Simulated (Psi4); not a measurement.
**SCAN/def2-TZVP (density fitting, core potential, sweep point 5) run of CH5FOSn (SMILES C[O][SnH2][F])**

What is the vertical singlet–triplet gap of CH5FOSn at SCAN/def2-TZVP (density fitting, core potential, sweep point 5)? The job is set up through a Python script.

The results are computed with Psi4 1.11.

4 further runs of the same task are left out: 4 set aside as unsound or not needed. Runs told in other sessions of the task aren't counted.

## Step 1: Starting point

CH5FOSn has 9 atoms, charge 0, and is taken as a singlet. SMILES: `C[O][SnH2][F]`. The coordinates come from a PBE0-D4/def2-TZVP relaxation. This is one conformer, not always the lowest.

Bond lengths: C1–O2 1.409 Å, O2–Sn3 1.945 Å, Sn3–F4 1.923 Å, C1–H5 1.093 Å, C1–H6 1.099 Å, C1–H7 1.096 Å, Sn3–H8 1.701 Å, Sn3–H9 1.692 Å. Some angles: C1–O2–Sn3 120.6°, O2–Sn3–F4 105.1°, O2–C1–H5 108.0°, O2–C1–H6 112.6°, O2–C1–H7 111.9°, O2–Sn3–H8 110.5°, O2–Sn3–H9 106.7°, F4–Sn3–H8 104.5°, F4–Sn3–H9 107.3°, H5–C1–H6 107.7°.

## Step 2: A single-point energy at SCAN/def2-TZVP (density fitting, core potential, sweep point 5)

File ch5fosn.py:

```python
import psi4

psi4.set_memory(1600000000)
psi4.set_num_threads(1)
psi4.set_output_file('run.log', False)

molecule = psi4.geometry("""
0 1
C      0.518500     1.372900     0.070100
O      0.868000     0.081800    -0.373800
Sn    -0.399500    -1.388400    -0.243800
F     -0.697400    -1.629400     1.640500
H      1.313300     2.060500    -0.231100
H     -0.420600     1.731700    -0.373400
H      0.422100     1.418200     1.160900
H     -1.916000    -0.924300    -0.859900
H      0.399900    -2.769100    -0.806400
units angstrom
symmetry c1
""")

psi4.set_options({
    'puream': True,
    'scf_type': 'df',
    'dft_radial_points': 99,
    'dft_spherical_points': 590,
    'd_convergence': 1e-06,
    'e_convergence': 1e-06,
})

E = psi4.energy("scan/def2-TZVP", molecule=molecule)
print(f'scan/def2-TZVP energy: {E:.10f} Eh')
```

Run with:

```
$ python ch5fosn.py
```

run.log:

```text
[...]
    !!!  WARNING: ECP capability is in beta. Please check occupations closely.  !!!
[...]
  Running in c1 symmetry.
[...]
  Nuclear repulsion =  216.838885092592193
[...]
  Multiplicity = 1
[...]
  Nalpha       = 25
  Nbeta        = 25
[...]
    Number of basis functions: 173
[...]
 WARNING: Atomic UHF is not converging! Try casting from a smaller basis or call Rob at CCMST.
   -------------------------
[...]
   @DF-RKS iter   1:  -430.09185405014836   -1.26159e+00   6.32951e-03 ADIIS/DIIS
[...]
   @DF-RKS iter  10:  -430.58039550152802   -1.25902e-07   7.53446e-07 DIIS
[...]
    Orbital Energies [Eh]
    ---------------------
    Doubly Occupied:
       1A    -24.432207     2A    -18.942986     3A    -10.078440
       4A     -5.078641     5A     -3.413746     6A     -3.412145
       7A     -3.410934     8A     -1.098232     9A     -1.016766
      10A     -0.993955    11A     -0.990112    12A     -0.989262
      13A     -0.979156    14A     -0.933325    15A     -0.637639
      16A     -0.505587    17A     -0.417009    18A     -0.413230
      19A     -0.404623    20A     -0.362252    21A     -0.356458
      22A     -0.335794    23A     -0.313220    24A     -0.269534
      25A     -0.249326
[...]
  @DF-RKS Final Energy:  -430.58039550152802
   => Energetics <=
    Nuclear Repulsion Energy =            216.8388850925921929
    One-Electron Energy =               -1106.3679381989734338
    Two-Electron Energy =                 503.4309143133929183
    DFT Exchange-Correlation Energy =     -44.4822567085396301
    Empirical Dispersion Energy =           0.0000000000000000
    VV10 Nonlocal Energy =                  0.0000000000000000
    Total Energy =                       -430.5803955015280167
[...]
 Multipole Moments:
 ------------------------------------------------------------------------------------
     Multipole            Electronic (a.u.)      Nuclear  (a.u.)        Total (a.u.)
 ------------------------------------------------------------------------------------
 L = 1.  Multiply by 2.5417464519 to convert [e a0] to [Debye]
 Dipole X            :        -13.1332302           12.8185222           -0.3147080
 Dipole Y            :        -32.0203539           32.1197416            0.0993877
 Dipole Z            :        -14.0268921           13.1864052           -0.8404869
 Magnitude           :                                                    0.9029603
[...]
```

The script printed:

```text
scan/def2-TZVP energy: -430.5803955015 Eh
```

Run time: 47 s. Hardware: 1 thread of Intel Xeon 6975P-C (Granite Rapids), shared host; peak memory 1.2 GiB.

## Step 3: The triplet at the same level

File job.py:

```python
import psi4

psi4.set_memory(1600000000)
psi4.set_num_threads(1)
psi4.set_output_file('ch5fosn.out', False)

mol = psi4.geometry("""
0 3
C      0.518500     1.372900     0.070100
O      0.868000     0.081800    -0.373800
Sn    -0.399500    -1.388400    -0.243800
F     -0.697400    -1.629400     1.640500
H      1.313300     2.060500    -0.231100
H     -0.420600     1.731700    -0.373400
H      0.422100     1.418200     1.160900
H     -1.916000    -0.924300    -0.859900
H      0.399900    -2.769100    -0.806400
units angstrom
symmetry c1
""")

options = {'basis': 'def2-TZVP', 'reference': 'uks', 'puream': True, 'scf_type': 'df', 'dft_radial_points': 99, 'dft_spherical_points': 590, 'd_convergence': 1e-06, 'e_convergence': 1e-06, 'maxiter': 100}
psi4.set_options(options)

energy_value = psi4.energy('scan')
print(f'total energy {energy_value:.8f} hartree = {energy_value * 27.211386:.5f} eV')
```

Run with:

```
$ python job.py
```

ch5fosn.out:

```text
[...]
    !!!  WARNING: ECP capability is in beta. Please check occupations closely.  !!!
[...]
  Running in c1 symmetry.
[...]
  Nuclear repulsion =  216.838885092592193
[...]
  Multiplicity = 3
[...]
  Nalpha       = 26
  Nbeta        = 24
[...]
    Number of basis functions: 173
[...]
 WARNING: Atomic UHF is not converging! Try casting from a smaller basis or call Rob at CCMST.
   -------------------------
[...]
   @DF-UKS iter   1:  -429.89396180139551   -1.06370e+00   6.19993e-03 ADIIS/DIIS
[...]
   @DF-UKS iter  18:  -430.37855217956286   -1.27364e-07   9.52168e-07 DIIS
[...]
   @S^2 Observed:                2.010931850E+00
[...]
    Orbital Energies [Eh]
    ---------------------
    Alpha Occupied:
       1A    -24.415420     2A    -19.061844     3A    -10.128160
       4A     -5.049065     5A     -3.385452     6A     -3.381953
       7A     -3.379471     8A     -1.082584     9A     -1.076087
      10A     -0.966183    11A     -0.964238    12A     -0.961042
      13A     -0.959804    14A     -0.946363    15A     -0.698280
      16A     -0.536476    17A     -0.498337    18A     -0.470640
      19A     -0.441774    20A     -0.374963    21A     -0.349704
      22A     -0.345771    23A     -0.342725    24A     -0.319628
      25A     -0.301911    26A     -0.072752
    Alpha Virtual:
[...]
  @DF-UKS Final Energy:  -430.37855217956286
   => Energetics <=
    Nuclear Repulsion Energy =            216.8388850925921929
    One-Electron Energy =               -1105.7887641671004531
    Two-Electron Energy =                 503.0067688742495875
    DFT Exchange-Correlation Energy =     -44.4354419793041302
    Empirical Dispersion Energy =           0.0000000000000000
    VV10 Nonlocal Energy =                  0.0000000000000000
    Total Energy =                       -430.3785521795628597
  UHF NO Occupations:
  HONO-2 :   24  A 1.9973126
  HONO-1 :   25  A 1.0000000
[...]
 Multipole Moments:
 ------------------------------------------------------------------------------------
     Multipole            Electronic (a.u.)      Nuclear  (a.u.)        Total (a.u.)
 ------------------------------------------------------------------------------------
 L = 1.  Multiply by 2.5417464519 to convert [e a0] to [Debye]
 Dipole X            :        -12.4603626           12.8185222            0.3581596
 Dipole Y            :        -30.5772270           32.1197416            1.5425147
 Dipole Z            :        -13.7816965           13.1864052           -0.5952913
 Magnitude           :                                                    1.6917451
[...]
```

Standard output:

```text
total energy -430.37855218 hartree = -11711.19691 eV
```

It took 2.1 min on 1 thread of Intel Xeon 6975P-C (Granite Rapids), shared host; peak memory 1.3 GiB.

## Step 4: Outcome

At SCAN/def2-TZVP (density fitting, core potential, sweep point 5):

| quantity | value |
| --- | --- |
| singlet: total energy | -430.58040 Eh |
| singlet: dipole moment | 2.30 D |
| singlet: HOMO energy | -6.78 eV |
| singlet: LUMO energy | -1.24 eV |
| singlet: HOMO–LUMO gap | 5.54 eV |
| triplet: total energy | -430.37855 Eh |
| triplet: dipole moment | 4.30 D |
| triplet: HOMO energy (highest over α and β) | -1.98 eV |
| triplet: ⟨S²⟩ | 2.011 |
| vertical energy of the triplet above the singlet | 5.492 eV |

At this shape the triplet lies 5.49 eV (530 kJ/mol) above the singlet.
